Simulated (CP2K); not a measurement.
# BLYP-D3(BJ)/DZVP-MOLOPT-SR-GTH (core potential) run of C2H4FGa (SMILES C=[CH][GaH][F]), part 2 of 2

CP2K 2026.2.

## Step 3: The doublet cation

File gas.inp:

```
&GLOBAL
    PROJECT_NAME gas
    RUN_TYPE ENERGY
    PRINT_LEVEL MEDIUM
&END GLOBAL

&FORCE_EVAL
    METHOD QS
    &DFT
        BASIS_SET_FILE_NAME BASIS_MOLOPT
        POTENTIAL_FILE_NAME GTH_POTENTIALS
        CHARGE 1
        MULTIPLICITY 2
        LSD T
        &QS
            METHOD GPW
            EPS_DEFAULT 1.0E-10
        &END QS
        &MGRID
            CUTOFF 400
            REL_CUTOFF 50
            NGRIDS 4
        &END MGRID
        &POISSON
            PERIODIC NONE
            POISSON_SOLVER MULTIPOLE
        &END POISSON
        &SCF
            SCF_GUESS ATOMIC
            EPS_SCF 1.0E-05
            MAX_SCF 40
            &OT
                MINIMIZER DIIS
                PRECONDITIONER FULL_ALL
            &END OT
            &OUTER_SCF
                EPS_SCF 1.0E-05
                MAX_SCF 2
            &END OUTER_SCF
        &END SCF
        &XC
            &XC_FUNCTIONAL BLYP
            &END XC_FUNCTIONAL
            &VDW_POTENTIAL
                POTENTIAL_TYPE PAIR_POTENTIAL
                &PAIR_POTENTIAL
                    TYPE DFTD3(BJ)
                    PARAMETER_FILE_NAME dftd3.dat
                    REFERENCE_FUNCTIONAL BLYP
                    R_CUTOFF 15
                &END PAIR_POTENTIAL
            &END VDW_POTENTIAL
        &END XC
        &PRINT
            &MOMENTS
                PERIODIC F
                REFERENCE COM
                MAX_MOMENT 1
            &END MOMENTS
            &MO_CUBES
                NLUMO 2
                NHOMO -1
                WRITE_CUBE F
            &END MO_CUBES
            &HIRSHFELD OFF
            &END HIRSHFELD
        &END PRINT
    &END DFT
    &SUBSYS
        &CELL
            ABC 10.9 11.7 7.4
            PERIODIC NONE
        &END CELL
        &COORD
            C     -0.837100     1.175400     0.060900
            C      0.342600     0.569500    -0.065000
            Ga     0.481700    -1.360200    -0.007600
            F      2.110500    -2.006100    -0.199600
            H     -1.762100     0.620500     0.200100
            H     -0.941100     2.257800     0.031600
            H      1.232300     1.179600    -0.202300
            H     -0.626900    -2.436700     0.182000
        &END COORD
        &TOPOLOGY
            &CENTER_COORDINATES
            &END CENTER_COORDINATES
        &END TOPOLOGY
        &KIND C
            BASIS_SET DZVP-MOLOPT-SR-GTH-q4
            POTENTIAL GTH-BLYP-q4
        &END KIND
        &KIND Ga
            BASIS_SET DZVP-MOLOPT-SR-GTH-q13
            POTENTIAL GTH-BLYP-q13
        &END KIND
        &KIND F
            BASIS_SET DZVP-MOLOPT-SR-GTH-q7
            POTENTIAL GTH-BLYP-q7
        &END KIND
        &KIND H
            BASIS_SET DZVP-MOLOPT-SR-GTH-q1
            POTENTIAL GTH-BLYP-q1
        &END KIND
    &END SUBSYS
&END FORCE_EVAL
```

The run is started by

```bash
$ OMP_NUM_THREADS=1 cp2k.psmp gas.inp > gas.out
```

What it wrote:

```text
CP2K| version string:                                       CP2K version 2026.2
 CP2K| Input file name                                                   gas.inp

 GLOBAL| Basis set file name                                        BASIS_MOLOPT
 GLOBAL| Potential file name                                      GTH_POTENTIALS
 GLOBAL| Coordinate file name                                      __STD_INPUT__
 GLOBAL| Method name                                                        CP2K
 GLOBAL| Project name                                                        gas
 GLOBAL| Run type                                                         ENERGY
 GLOBAL| FFT library                                                       FFTW3
 GLOBAL| Diagonalization library                                       ScaLAPACK
 GLOBAL| Global print level                                               MEDIUM
 GLOBAL| Total number of message passing processes                             1
 GLOBAL| Number of threads for this process                                    1
 GLOBAL| CPU model name                                                  UNKNOWN

 CELL| Volume [angstrom^3]:                                           943.722000
 CELL| Vector a [angstrom]:      10.900     0.000     0.000   |a| =    10.900000
 CELL| Vector b [angstrom]:       0.000    11.700     0.000   |b| =    11.700000
 CELL| Vector c [angstrom]:       0.000     0.000     7.400   |c| =     7.400000
 CELL| Angle (b,c), alpha [degree]:                                    90.000000
 CELL| Angle (a,c), beta  [degree]:                                    90.000000
 CELL| Angle (a,b), gamma [degree]:                                    90.000000
 CELL| Numerically orthorhombic:                                             YES
 CELL| Periodicity                                                          NONE

 GENERATE|  Preliminary Number of Bonds generated:                             0
 GENERATE|  Achieved consistency in connectivity generation.

 PW_GRID| Information for grid number                                          1
 PW_GRID| Cutoff [a.u.]                                                     23.3
 PW_GRID| spherical cutoff:                                                   NO
 PW_GRID|   Bounds   1              0      49                Points:          50
 PW_GRID|   Bounds   2              0      49                Points:          50
 PW_GRID|   Bounds   3              0      49                Points:          50
 PW_GRID| Volume element (a.u.^3)  0.5095E-01     Volume (a.u.^3)      6368.5518
 PW_GRID| Grid span                                                    HALFSPACE

 DFT| Spin unrestricted (spin-polarized) Kohn-Sham calculation               UKS
 DFT| Multiplicity                                                             2
 DFT| Number of spin states                                                    2
 DFT| Charge                                                                   1
 DFT| Self-interaction correction (SIC)                                       NO
 DFT| Cutoffs: density                                              1.000000E-10
 DFT|          gradient                                             1.000000E-10
 DFT|          tau                                                  1.000000E-10
 DFT|          cutoff_smoothing_range                               0.000000E+00
 DFT| XC density smoothing                                                  NONE
 DFT| XC derivatives                                                          PW

 FUNCTIONAL| BECKE88:
 FUNCTIONAL| LYP:

 vdW POTENTIAL|                                                   Pair Potential
 vdW POTENTIAL|          DFT-D3 (Version 3.1)
 vdW POTENTIAL|          Potential Form: S. Grimme et al, JCP 132: 154104 (2010)
 vdW POTENTIAL|          BJ Damping: S. Grimme et al, JCC 32: 1456 (2011)
 vdW POTENTIAL|          Cutoff Radius [Bohr]:                             28.35
 vdW POTENTIAL|          s6 Scaling Factor:                               1.0000
 vdW POTENTIAL|          a1 Damping Factor:                               0.4298
 vdW POTENTIAL|          s8 Scaling Factor:                               2.6996
 vdW POTENTIAL|          a2 Damping Factor:                               4.2359
 vdW POTENTIAL|          Cutoff for CN calculation:                   0.1000E-05

 QS| Method:                                                                 GPW
 QS| Density plane wave grid type                        NON-SPHERICAL FULLSPACE
 QS| Number of grid levels:                                                    4
 QS| Density cutoff [a.u.]:                                                200.0
 QS| Multi grid cutoff [a.u.]: 1) grid level                               200.0
 QS|                           2) grid level                                66.7
 QS|                           3) grid level                                22.2
 QS|                           4) grid level                                 7.4
 QS| Grid level progression factor:                                          3.0
 QS| Relative density cutoff [a.u.]:                                        25.0
 QS| Interaction thresholds: eps_pgf_orb:                                1.0E-05
 QS|                         eps_filter_matrix:                          0.0E+00
 QS|                         eps_core_charge:                            1.0E-12
 QS|                         eps_rho_gspace:                             1.0E-10
 QS|                         eps_rho_rspace:                             1.0E-10
 QS|                         eps_gvg_rspace:                             1.0E-05
[... 188 lines left out ...]
  Decoupling Energy:                                               0.0980422900
[... 3 lines left out ...]
  Decoupling Energy:                                               0.0883289540
[... 3 lines left out ...]
  Decoupling Energy:                                               0.0876868083
[... 3 lines left out ...]
  Decoupling Energy:                                               0.0867396994
[... 3 lines left out ...]
  Decoupling Energy:                                               0.0864058161
[... 3 lines left out ...]
  Decoupling Energy:                                               0.0863848704
[... 3 lines left out ...]
  Decoupling Energy:                                               0.0863725541
[... 3 lines left out ...]
  Decoupling Energy:                                               0.0863355038
[... 3 lines left out ...]
  Decoupling Energy:                                               0.0863114857
[... 3 lines left out ...]
  Decoupling Energy:                                               0.0862903276
[... 3 lines left out ...]
  Decoupling Energy:                                               0.0862719324
[... 3 lines left out ...]
  Decoupling Energy:                                               0.0862488103
[... 3 lines left out ...]
  Decoupling Energy:                                               0.0862276010
[... 3 lines left out ...]
  Decoupling Energy:                                               0.0861895970
[... 3 lines left out ...]
  Decoupling Energy:                                               0.0861481850
[... 3 lines left out ...]
  Decoupling Energy:                                               0.0861483015
[... 3 lines left out ...]
  Decoupling Energy:                                               0.0861405897
[... 3 lines left out ...]
  Decoupling Energy:                                               0.0861393974
[... 3 lines left out ...]
  Decoupling Energy:                                               0.0861437525
[... 3 lines left out ...]
  Decoupling Energy:                                               0.0861530263
[... 13 lines left out ...]
  Core Hamiltonian energy:                                     57.50989321719322
[... 1 line left out ...]
  Exchange-correlation energy:                                -19.32262855126925
[... 2 lines left out ...]
  Total energy:                                              -111.97392859825507
[... 14 lines left out ...]
  Step     Update method      Time    Convergence         Total energy    Change
[... 3 lines left out ...]
  Decoupling Energy:                                               0.0861569046
[... 3 lines left out ...]
  Decoupling Energy:                                               0.0861682671
[... 3 lines left out ...]
  Decoupling Energy:                                               0.0861780660
[... 3 lines left out ...]
  Decoupling Energy:                                               0.0861841441
[... 1 line left out ...]
  Decoupling Energy:                                               0.0861860618
     9 OT DIIS     0.15E+00    1.8     0.00002329      -111.9746393142 -7.95E-06
  Decoupling Energy:                                               0.0861860145
    10 OT DIIS     0.15E+00    1.8     0.00001289      -111.9746400935 -7.79E-07
  Decoupling Energy:                                               0.0861856092
    11 OT DIIS     0.15E+00    1.8     0.00000579      -111.9746402509 -1.57E-07

  *** SCF run converged in    11 steps ***

  Electronic density on regular grids:        -31.0000001813       -0.0000001813
  Core density on regular grids:               31.9999999979       -0.0000000021
  Total charge density on r-space grids:        0.9999998166
  Total charge density g-space grids:           0.9999998166

  Overlap energy of the core charge distribution:               0.00000200880574
  Self energy of the core charge distribution:               -194.27787679406123
  Core Hamiltonian energy:                                     57.47708071013328
  Hartree energy:                                              44.14811259454373
  Exchange-correlation energy:                                -19.31156937903212
  Dispersion energy:                                           -0.01038939124560

  Total energy:                                              -111.97464025085620

  outer SCF iter =    2 RMS gradient =   0.58E-05 energy =       -111.9746402509
  outer SCF loop converged in   2 iterations or   51 steps

  Integrated spin density:                                          1.0000000080
  Integrated absolute spin density:                                 1.0846216697
  Ideal and single determinant S**2 :                    0.750000       0.755480

 !-----------------------------------------------------------------------------!
                     Mulliken Population Analysis

 #  Atom  Element  Kind  Atomic population (alpha,beta) Net charge  Spin moment
       1     C        1         1.986655     1.908642     0.104703     0.078012
       2     C        1         2.145813     1.789579     0.064608     0.356233
       3     Ga       2         6.234210     6.151078     0.614712     0.083132
[... 4 lines of this table left out ...]
       8     H        4         0.513678     0.329457     0.156865     0.184221
 # Total charge and spin       16.000000    15.000000     1.000000     1.000000

 !-----------------------------------------------------------------------------!

 ELECTRIC/MAGNETIC MOMENTS
  Reference Point [Bohr]             11.03185369      9.43803885      6.92677549
  Charges
    Electronic=    -31.00000000    Core=    32.00000000    Total=     1.00000000
  Dipoles are based on the traditional operator.
  Dipole moment [Debye]
    X= -0.4315460E+01 Y=  0.4089485E+01 Z=  0.3374198E+00  Total=      5.9549083

  Eigenvalues of the occupied subspace spin            1
 ---------------------------------------------
      -1.25384593     -0.97372067     -0.96608347     -0.96382010
      -0.96155051     -0.94653778     -0.93519571     -0.76160789
      -0.68171923     -0.64421302     -0.60591129     -0.56634470
      -0.55029862     -0.54489080     -0.51642029     -0.50099525
 Fermi Energy [eV] :  -13.632774

  Eigenvalues of the occupied subspace spin            2
 ---------------------------------------------
      -1.24248567     -0.96647396     -0.96406886     -0.96279237
      -0.96073148     -0.94555313     -0.92761995     -0.74973973
      -0.66823560     -0.63654667     -0.59665337     -0.54683419
      -0.54050906     -0.53348350     -0.49237338
 Fermi Energy [eV] :  -13.398161

  Using OT eigensolver for additional unoccupied orbitals spin            1
  Lowest Eigenvalues of the unoccupied subspace spin            1
 -----------------------------------------------------
 OT| Eigensolver reached convergence in 211 iterations
      -0.31616370     -0.24977435

  Using OT eigensolver for additional unoccupied orbitals spin            2
  Lowest Eigenvalues of the unoccupied subspace spin            2
 -----------------------------------------------------
 OT| Eigensolver reached convergence in 131 iterations
      -0.48184508     -0.31029702

 HOMO - LUMO gap [eV] :    5.029522
 HOMO - LUMO gap [eV] :    0.286490

 ENERGY| Total FORCE_EVAL ( QS ) energy [hartree]           -111.974640250856197

 MEMORY| Estimated peak process memory [MiB]                                 991

 -------------------------------------------------------------------------------
 ----                             MULTIGRID INFO                            ----
 -------------------------------------------------------------------------------
 count for grid        1:          27563          cutoff [a.u.]          200.00
 count for grid        2:          10613          cutoff [a.u.]           66.67
 count for grid        3:           7377          cutoff [a.u.]           22.22
 count for grid        4:           1453          cutoff [a.u.]            7.41
 total gridlevel count  :          47006

 -------------------------------------------------------------------------------
 -                                                                             -
 -                                T I M I N G                                  -
 -                                                                             -
 -------------------------------------------------------------------------------
 SUBROUTINE                       CALLS  ASD         SELF TIME        TOTAL TIME
                                MAXIMUM       AVERAGE  MAXIMUM  AVERAGE  MAXIMUM
 CP2K                                 1  1.0    0.021    0.021   95.520   95.520
 qs_energies                          1  2.0    0.000    0.000   95.139   95.139
 scf_env_do_scf                       1  3.0    0.000    0.000   93.292   93.292
 scf_env_do_scf_inner_loop           51  4.0    0.003    0.003   90.259   90.259
 qs_ks_update_qs_env                 53  5.0    0.000    0.000   76.538   76.538
 rebuild_ks_matrix                   51  6.0    0.000    0.000   76.534   76.534
 qs_ks_build_kohn_sham_matrix        51  7.0    0.005    0.005   76.534   76.534
 qs_vxc_create                       51  8.0    0.001    0.001   59.596   59.596
 xc_vxc_pw_create                    51  9.0    0.822    0.822   59.595   59.595
 fft_wrap_pw1pw2                   1694 10.4    0.025    0.025   59.365   59.365
 fft_wrap_pw1pw2_200               1076 11.9    0.248    0.248   57.413   57.413
 fft3d_s                           1695 12.4   40.668   40.668   40.679   40.679
 xc_pw_derive                       612 11.0    0.004    0.004   35.590   35.590
 xc_rho_set_and_dset_create          51 10.0    3.601    3.601   32.227   32.227
 xc_pw_divergence                   102 10.0    0.002    0.002   26.014   26.014
 -------------------------------------------------------------------------------

 -------------------------------------------------------------------------------
```

It took 96 s on 1 thread of Arm Neoverse V1, shared host; peak memory 0.96 GiB.

## Step 4: What came out

This closing draws on all 2 parts.

Level: BLYP-D3(BJ)/DZVP-MOLOPT-SR-GTH (core potential).

| quantity | value |
| --- | --- |
| singlet C2H4FGa: total energy | -112.34394 Eh |
| singlet C2H4FGa: dipole moment | 3.08 D |
| singlet C2H4FGa: HOMO energy | -6.95 eV |
| singlet C2H4FGa: LUMO energy | -2.54 eV |
| singlet C2H4FGa: HOMO–LUMO gap | 4.41 eV |
| singlet C2H4FGa: dispersion energy | -27.28 kJ/mol |
| doublet cation: total energy | -111.97464 Eh |
| doublet cation: HOMO energy (highest over α and β) | -13.40 eV |
| doublet cation: LUMO energy (lowest over α and β) | -13.11 eV |
| doublet cation: dispersion energy | -27.28 kJ/mol |
| doublet cation: ⟨S²⟩ | 0.755 |
| vertical ionisation energy (to the doublet cation) | 10.049 eV |

**Reading.** The vertical ionisation energy comes to 10.05 eV (232 kcal/mol). The negative HOMO energy of the first species, 6.95 eV, lies 3.10 eV below that difference.
